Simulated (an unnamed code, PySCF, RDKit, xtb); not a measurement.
# C2H3BOS: ranking a sample of isomers, part 2 of 2

A sample of isomers of C2H3BOS is drawn. Aim: find which of them has the lowest free energy at 298.15 K, then its properties. The sample is small against all isomers, and the most stable one of this formula need not be in it. One structure proposed beforehand is put among the starts (marked given), to see whether the search confirms or beats it.

xtb, the unnamed code and PySCF; isolated molecules.

### 13 Density, orbitals and dipole (PBE0/def2-TZVPD)

The input, input.yaml:

```yaml
crystal:
  periodic: [false, false, false]
  atoms:
    - {symbol: C, position_ang: [-2.494495, 0.864022, 0.360599]}
    - {symbol: C, position_ang: [-1.522442, 1.406504, 1.114018]}
    - {symbol: B, position_ang: [-1.667584, -1.068946, 1.230944]}
    - {symbol: O, position_ang: [-2.595747, -0.485267, 0.405999]}
    - {symbol: S, position_ang: [-0.615529, 0.184581, 1.982514]}
    - {symbol: H, position_ang: [-1.607133, -2.253908, 1.394548]}
    - {symbol: H, position_ang: [-3.210578, 1.376539, -0.281814]}
    - {symbol: H, position_ang: [-1.290836, 2.466462, 1.204382]}
basis:
  gaussian: {orbitals: def2-TZVPD}
hamiltonian: {xc: {name: PBE0}}
output: {forces: true, orbitals: {seedname: orbitals}}
```

Command:

```console
dft run input.yaml --threads 2 --pin off --max-ram 4350MiB --events-out events.jsonl --progress --plain --runs-dir runs
```

Log (excerpt; [...] marks lines left out):

```text
Warning: RAYON_NUM_THREADS=2 ignored (pool sized by the plan → 2); use --threads N
Functional definition: PBE0
  name "PBE0"
[...]
1165 factors; their error is unknown
[...]
mean field -15675.69577239 eV, -576.0711942673 hartree, gradient 5.9e-5 eV, S^2 0.000000; 0 other end points of the search recorded, 0 dependent functions left out
[...]
reference -15675.69581194 eV, -576.0711957207 hartree; 22, 22 occupied and 202, 202 virtual orbitals, 1165 factors
[...]
Atom 3 at    -2.595747    -0.485267     0.405999 Å, force    -0.070077    -0.118519    -0.046795 eV/Å
Atom 4 at    -0.615529     0.184581     1.982514 Å, force    -0.196292     0.075786    -0.169883 eV/Å
Atom 5 at    -1.607133    -2.253908     1.394548 Å, force    -0.026473     0.293894    -0.050059 eV/Å
Atom 6 at    -3.210578     1.376539    -0.281814 Å, force     0.219768    -0.167642     0.198153 eV/Å
Atom 7 at    -1.290836     2.466462     1.204382 Å, force    -0.082837    -0.353752    -0.034805 eV/Å
Dipole moment:    -0.063886     0.279493    -0.079708 e Å
```

It took 15 s on 2 threads of Intel Xeon at 2.50GHz (Skylake/Cascade Lake), shared host; peak memory 0.58 GiB.

### 14 Frequencies after a tight-binding relaxation (GFN2-xTB)

The input, start.xyz:

```xyz
8
c585a
C     -2.494495     0.864022     0.360599
C     -1.522442     1.406504     1.114018
B     -1.667584    -1.068946     1.230944
O     -2.595747    -0.485267     0.405999
S     -0.615529     0.184581     1.982514
H     -1.607133    -2.253908     1.394548
H     -3.210578     1.376539    -0.281814
H     -1.290836     2.466462     1.204382
```

Command:

```console
xtb start.xyz --gfn 2 --ohess tight
```

Log (excerpt; [...] marks lines left out):

```text
[...]
         ::                     SUMMARY                     ::
         :::::::::::::::::::::::::::::::::::::::::::::::::::::
         :: total energy             -14.410078126478 Eh    ::
         :: gradient norm              0.000189674260 Eh/a0 ::
         :: HOMO-LUMO gap              4.345796285436 eV    ::
         ::.................................................::
         :: SCC energy               -14.556342208372 Eh    ::
         :: -> isotropic ES            0.037701175556 Eh    ::
         :: -> anisotropic ES          0.001359818802 Eh    ::
         :: -> anisotropic XC          0.003116576374 Eh    ::
         :: -> dispersion             -0.005023194778 Eh    ::
         :: repulsion energy           0.146264081893 Eh    ::
         :: add. restraining           0.000000000000 Eh    ::
         :: total charge               0.000000000000 e     ::
         :::::::::::::::::::::::::::::::::::::::::::::::::::::
[...]
          | TOTAL ENERGY              -14.410078126478 Eh   |
          | TOTAL ENTHALPY            -14.354538473743 Eh   |
          | TOTAL FREE ENERGY         -14.387104640132 Eh   |
          | GRADIENT NORM               0.000189841820 Eh/α |
[...]
```

### 15 Electronic excitations (TD-CAM-B3LYP/def2-SVPD)

An in-house driver calls PySCF's response routines at TD-CAM-B3LYP/def2-SVPD; it has no typed input.

Log:

```text
coarse grid: 7832 points
cycle   1  E = -575.8859770031  dE =  9.326e-01  |g| = 5.022e-01  |ddm| = 4.442e+00
cycle   2  E = -575.8629418685  dE =  2.304e-02  |g| = 6.602e-01  |ddm| = 1.167e+00
cycle   3  E = -575.9394998511  dE = -7.656e-02  |g| = 6.133e-02  |ddm| = 6.075e-01
cycle   4  E = -575.9401091312  dE = -6.093e-04  |g| = 3.706e-02  |ddm| = 1.389e-01
cycle   5  E = -575.9404760125  dE = -3.669e-04  |g| = 8.366e-03  |ddm| = 6.269e-02
cycle   6  E = -575.9404948061  dE = -1.879e-05  |g| = 1.912e-03  |ddm| = 1.447e-02
cycle   7  E = -575.9404958540  dE = -1.048e-06  |g| = 5.460e-04  |ddm| = 4.765e-03
final grid: 72696 points
cycle   8  E = -576.0156263988  dE = -1.816e-05  |g| = 1.488e-03  |ddm| = 4.444e-02
cycle   9  E = -576.0156265997  dE = -2.010e-07  |g| = 1.316e-03  |ddm| = 5.012e-03
cycle  10  E = -576.0156270343  dE = -4.346e-07  |g| = 1.934e-04  |ddm| = 1.908e-03
cycle  11  E = -576.0156270423  dE = -7.980e-09  |g| = 1.320e-04  |ddm| = 4.430e-04
cycle  12  E = -576.0156270461  dE = -3.837e-09  |g| = 2.665e-05  |ddm| = 1.712e-04
cycle  13  E = -576.0156270463  dE = -1.950e-10  |g| = 7.312e-06  |ddm| = 4.874e-05
converged SCF energy = -576.0156270463

Static polarisability (au): isotropic 56.327, principal 40.354 63.025 65.602

Singlet excitations
state   eV       nm        f      main configurations
  1   6.0008    206.6   0.09114   H->L 0.92
  2   6.2528    198.3   0.00021   H->L+3 0.60, H->L+1 0.20, H->L+9 0.08
  3   6.5087    190.5   0.14023   H->L+2 0.87
  4   6.5634    188.9   0.00417   H->L+1 0.73, H->L+3 0.11
  5   7.3619    168.4   0.03281   H->L+4 0.59, H->L+5 0.22
  6   7.4438    166.6   0.01279   H-2->L 0.71, H->L+5 0.14
  7   7.5308    164.6   0.00843   H->L+4 0.33, H->L+5 0.29, H-2->L 0.17
  8   7.6967    161.1   0.09903   H-1->L 0.46, H->L+6 0.40

Triplet excitations (Tamm-Dancoff, eV): 4.2091 4.8868 5.9173
```

The roots found:

| excited state | energy (eV) | strength |
| --- | --- | --- |
| 1 | 6.001 | 0.0911 |
| 2 | 6.253 | 0.0002 |
| 3 | 6.509 | 0.1402 |
| 4 | 6.563 | 0.0042 |
| 5 | 7.362 | 0.0328 |
| 6 | 7.444 | 0.0128 |
| 7 | 7.531 | 0.0084 |
| 8 | 7.697 | 0.0990 |

### 16 NMR shieldings (GIAO PBE0/pcSseg-1)

An in-house driver calls PySCF's response routines at GIAO PBE0/pcSseg-1; it has no typed input.

Log:

```text
coarse grid: 7832 points
cycle   1  E = -575.8695044045  dE =  8.491e-01  |g| = 4.669e-01  |ddm| = 2.687e+00
cycle   2  E = -575.8146156094  dE =  5.489e-02  |g| = 7.314e-01  |ddm| = 7.170e-01
cycle   3  E = -575.9087585731  dE = -9.414e-02  |g| = 8.464e-02  |ddm| = 4.733e-01
cycle   4  E = -575.9098788512  dE = -1.120e-03  |g| = 4.808e-02  |ddm| = 1.033e-01
cycle   5  E = -575.9104614015  dE = -5.826e-04  |g| = 9.146e-03  |ddm| = 4.447e-02
cycle   6  E = -575.9104827576  dE = -2.136e-05  |g| = 1.946e-03  |ddm| = 1.048e-02
cycle   7  E = -575.9104835608  dE = -8.032e-07  |g| = 3.339e-04  |ddm| = 2.187e-03
final grid: 72696 points
cycle   8  E = -575.9515743865  dE = -1.628e-05  |g| = 8.982e-03  |ddm| = 2.029e-02
cycle   9  E = -575.9515570373  dE =  1.735e-05  |g| = 1.300e-02  |ddm| = 1.535e-02
cycle  10  E = -575.9515909551  dE = -3.392e-05  |g| = 1.090e-03  |ddm| = 9.147e-03
cycle  11  E = -575.9515911991  dE = -2.441e-07  |g| = 3.027e-04  |ddm| = 1.132e-03
cycle  12  E = -575.9515912241  dE = -2.504e-08  |g| = 8.791e-05  |ddm| = 3.772e-04
cycle  13  E = -575.9515912259  dE = -1.776e-09  |g| = 2.872e-05  |ddm| = 7.863e-05
cycle  14  E = -575.9515912261  dE = -2.034e-10  |g| = 4.130e-06  |ddm| = 2.917e-05
converged SCF energy = -575.9515912261

GIAO shielding tensors (ppm)
atom      isotropic    diamagn.    paramagn.     s11        s22        s33       span
  0 C       33.633     252.155    -218.522    -59.847     62.037     98.708    158.555
  1 C       68.112     261.105    -192.993    -27.211     85.455    146.093    173.304
  2 B       59.429     196.412    -136.982     14.159     63.959    100.170     86.011
  3 O       47.776     392.320    -344.544   -123.253    -14.064    280.644    403.898
  4 S      393.125    1058.328    -665.203    184.434    437.076    557.863    373.428
  5 H       25.396      28.418      -3.022     23.378     23.903     28.908      5.530
  6 H       23.883      28.742      -4.858     20.586     23.925     27.140      6.554
  7 H       24.907      30.958      -6.051     21.914     25.328     27.478      5.563
```

Isotropic shieldings, averaged over atoms that the bond graph makes equivalent (absolute, not shifts):

| atoms | shielding (ppm) |
| --- | --- |
| C1 | 33.6 |
| C2 | 68.1 |
| B3 | 59.4 |
| O4 | 47.8 |
| S5 | 393.1 |
| H6 | 25.40 |
| H7 | 23.88 |
| H8 | 24.91 |

### 17 The cation at the same geometry (PBE0/def2-TZVPD)

Changes to input.yaml since step 13:

```diff
@@ -12,4 +12,9 @@
 basis:
-  gaussian: {orbitals: def2-TZVPD}
-hamiltonian: {xc: {name: PBE0}}
-output: {forces: true, orbitals: {seedname: orbitals}}
+  gaussian:
+    orbitals: def2-TZVPD
+hamiltonian:
+  xc: {name: PBE0}
+total_charge: 1
+magnetization:
+  spin_polarized: true
+  initial_magnetization: 1
```

Command:

```console
dft run input.yaml --threads 2 --pin off --max-ram 4350MiB --events-out events.jsonl --progress --plain --runs-dir runs
```

Log (excerpt; [...] marks lines left out):

```text
Warning: RAYON_NUM_THREADS=2 ignored (pool sized by the plan → 2); use --threads N
[... 2 set-up lines as earlier in the session ...]
[...]
1165 factors; their error is unknown
[...]
mean field -15666.59159249 eV, -575.7366218266 hartree, gradient 5.8e-5 eV, S^2 0.755635; 0 other end points of the search recorded, 0 dependent functions left out
reference -15666.59162702 eV, -575.7366230957 hartree; 22, 21 occupied and 202, 203 virtual orbitals, 1165 factors
Total energy: -15666.59162702 eV, -575.7366230957 hartree
```

It took 20 s on 2 threads of Intel Xeon at 2.50GHz (Skylake/Cascade Lake), shared host; peak memory 0.68 GiB.

Difference from the parent: 9.10 eV.

### 18 The anion at the same geometry (PBE0/def2-TZVPD)

The input, input.yaml:

```yaml
crystal:
  periodic: [false, false, false]
  atoms:
    - symbol: C
      position_ang: [-2.494495, 0.864022, 0.360599]
    - symbol: C
      position_ang: [-1.522442, 1.406504, 1.114018]
    - symbol: B
      position_ang: [-1.667584, -1.068946, 1.230944]
    - symbol: O
      position_ang: [-2.595747, -0.485267, 0.405999]
    - symbol: S
      position_ang: [-0.615529, 0.184581, 1.982514]
    - symbol: H
      position_ang: [-1.607133, -2.253908, 1.394548]
    - symbol: H
      position_ang: [-3.210578, 1.376539, -0.281814]
    - symbol: H
      position_ang: [-1.290836, 2.466462, 1.204382]
basis:
  gaussian: {orbitals: def2-TZVPD}
total_charge: -1
magnetization: {spin_polarized: true, initial_magnetization: 1}
hamiltonian: {xc: pbe0}
scf: {lower_state_search: off}
```

Command:

```console
dft run input.yaml --threads 2 --pin off --max-ram 4350MiB --events-out events.jsonl --progress --plain --runs-dir runs
```

Log (excerpt; [...] marks lines left out):

```text
Warning: RAYON_NUM_THREADS=2 ignored (pool sized by the plan → 2); use --threads N
[... 2 set-up lines as earlier in the session ...]
[...]
1165 factors; their error is unknown
[...]
a density is far from that of the atoms, so the factors are made again for it
1574 factors; integrals over basis functions are off by at most 9.5e-4 eV
mean field -15674.88242047 eV, -576.0413041354 hartree, gradient 2.3e-6 eV, S^2 0.750052; 0 other end points of the search recorded, 0 dependent functions left out
reference -15674.88244885 eV, -576.0413051783 hartree; 23, 22 occupied and 201, 202 virtual orbitals, 1574 factors
Total energy: -15674.88244885 eV, -576.0413051783 hartree
Checks for a lower state left out: stability, starts, cluster_reference, orbital_swaps, neighbouring_geometries, increment
```

Wall time 33 s (2 threads of Intel Xeon at 2.50GHz (Skylake/Cascade Lake), shared host); peak memory 0.65 GiB.

Parent less the species with the added electron: -0.81 eV. The extra electron isn't bound at this geometry, so the number measures the basis, not the molecule.

### 19 The triplet at the same geometry (PBE0/def2-TZVPD)

Changes to input.yaml since step 18:

```diff
@@ -20,6 +20,8 @@
 basis:
-  gaussian: {orbitals: def2-TZVPD}
-total_charge: -1
-magnetization: {spin_polarized: true, initial_magnetization: 1}
-hamiltonian: {xc: pbe0}
-scf: {lower_state_search: off}
+  gaussian:
+    orbitals: def2-TZVPD
+magnetization:
+  spin_polarized: true
+  initial_magnetization: 2
+hamiltonian:
+  xc: pbe0
```

Command:

```console
dft run input.yaml --threads 2 --pin off --max-ram 4350MiB --events-out events.jsonl --progress --plain --runs-dir runs
```

Log (excerpt; [...] marks lines left out):

```text
Warning: RAYON_NUM_THREADS=2 ignored (pool sized by the plan → 2); use --threads N
[... 2 set-up lines as earlier in the session ...]
[...]
1165 factors; their error is unknown
[...]
mean field -15671.56706011 eV, -575.9194668894 hartree, gradient 3.2e-5 eV, S^2 2.011606; 2 other end points of the search recorded, 0 dependent functions left out
reference -15671.56710215 eV, -575.9194684343 hartree; 23, 21 occupied and 201, 203 virtual orbitals, 1165 factors
Total energy: -15671.56710215 eV, -575.9194684343 hartree
```

Wall time 30 s (2 threads of Intel Xeon at 2.50GHz (Skylake/Cascade Lake), shared host); peak memory 0.69 GiB.

It lies 4.13 eV above the singlet.

### 20 Stability of the closed-shell solution (PBE0/def2-SVP)

The input, job.py:

```python
from pyscf import gto, dft

molecule = gto.Mole()
molecule.atom = '''
C       -2.494495       0.864022       0.360599
C       -1.522442       1.406504       1.114018
B       -1.667584      -1.068946       1.230944
O       -2.595747      -0.485267       0.405999
S       -0.615529       0.184581       1.982514
H       -1.607133      -2.253908       1.394548
H       -3.210578       1.376539      -0.281814
H       -1.290836       2.466462       1.204382
'''
molecule.basis = 'def2-svp'
molecule.verbose = 3
molecule.max_memory = 3100
molecule.build()

mf = dft.RKS(molecule, xc='pbe0')
mf = mf.density_fit(auxbasis='def2-universal-jkfit')
mf.max_cycle = 100
mf.grids.level = 3
mf.kernel()
if not mf.converged:
    mf = mf.newton().run(mf.mo_coeff, mf.mo_occ)

energy = mf.e_tot
print('E = %.10f Eh' % energy)
mo_i, mo_e, stable_i, stable_e = mf.stability(internal=True, external=True, return_status=True)
print('stable: internal', stable_i, 'external', stable_e)
```

Command:

```console
OMP_NUM_THREADS=2 python job.py
```

Log:

```text
converged SCF energy = -575.735743826825
E = -575.7357438268 Eh
<class 'pyscf.df.df_jk.DFRKS'> wavefunction is stable in the internal stability analysis
<class 'pyscf.df.df_jk.DFRKS'> wavefunction is stable in the real -> complex stability analysis
<class 'pyscf.df.df_jk.DFRKS'> wavefunction is stable in the RHF/RKS -> UHF/UKS stability analysis
stable: internal True external True
```

### 21 Summary of results

This closing draws on all 2 parts.

```
                                                       quantity                                                                    value
                                         lowest structure found                                                    B1OC=CS1, singlet, Cs
                                                  next finalist                               C=CSB=O, singlet, 5.6 kcal/mol higher in G
                      share at equilibrium, among the finalists                                                                  100.0 %
                                                         funnel  54 starts, 52 minima at GFN2-xTB, 8 screening runs, 4 relaxed, 3 ranked
harmonic wavenumbers, lowest and highest (PBE0-D3(BJ)/def2-SVP)                                                        406 and 3291 cm⁻¹
                            rotational constants, same geometry                                              0.2784, 0.1694, 0.1053 cm⁻¹
                                dipole moment (PBE0/def2-TZVPD)                                                                   1.43 D
                                  HOMO energy (PBE0/def2-TZVPD)                                                                 -6.99 eV
                                  LUMO energy (PBE0/def2-TZVPD)                                                                 -0.31 eV
                                HOMO–LUMO gap (PBE0/def2-TZVPD)                                                                  6.68 eV
                     lowest excitation (TD-CAM-B3LYP/def2-SVPD)                                                      6.00 eV (f = 0.091)
                   strongest of the states computed, same level                                                      6.51 eV (f = 0.140)
            lowest triplet excitation, same level, Tamm-Dancoff                                                                  4.21 eV
                                     vertical ionisation energy                                                                  9.10 eV
                                     vertical electron affinity                       -0.81 eV (unbound: the value depends on the basis)
                                  vertical triplet less singlet                                                                 +4.13 eV
```

The search ends on `B1OC=CS1`. The margin of 5.6 kcal/mol over the next finalist is beyond the usual error of the last level; it says nothing of structures that weren't ranked. GFN2-xTB, HF/STO-3G, r2SCAN-D4/def2-SVP, PBE0-D3(BJ)/def2-SVP, HF/def2-SVP and MP2/def2-SVP already put its bonding pattern lowest among the structures in one piece. The search beats the structure proposed beforehand. The search is not exhaustive (a finite list of starts, one conformer a finalist), so a lower isomer can't be ruled out. Only 40 drawn patterns were tried, so whole families of isomers are missing, and the result ranks this sample alone.
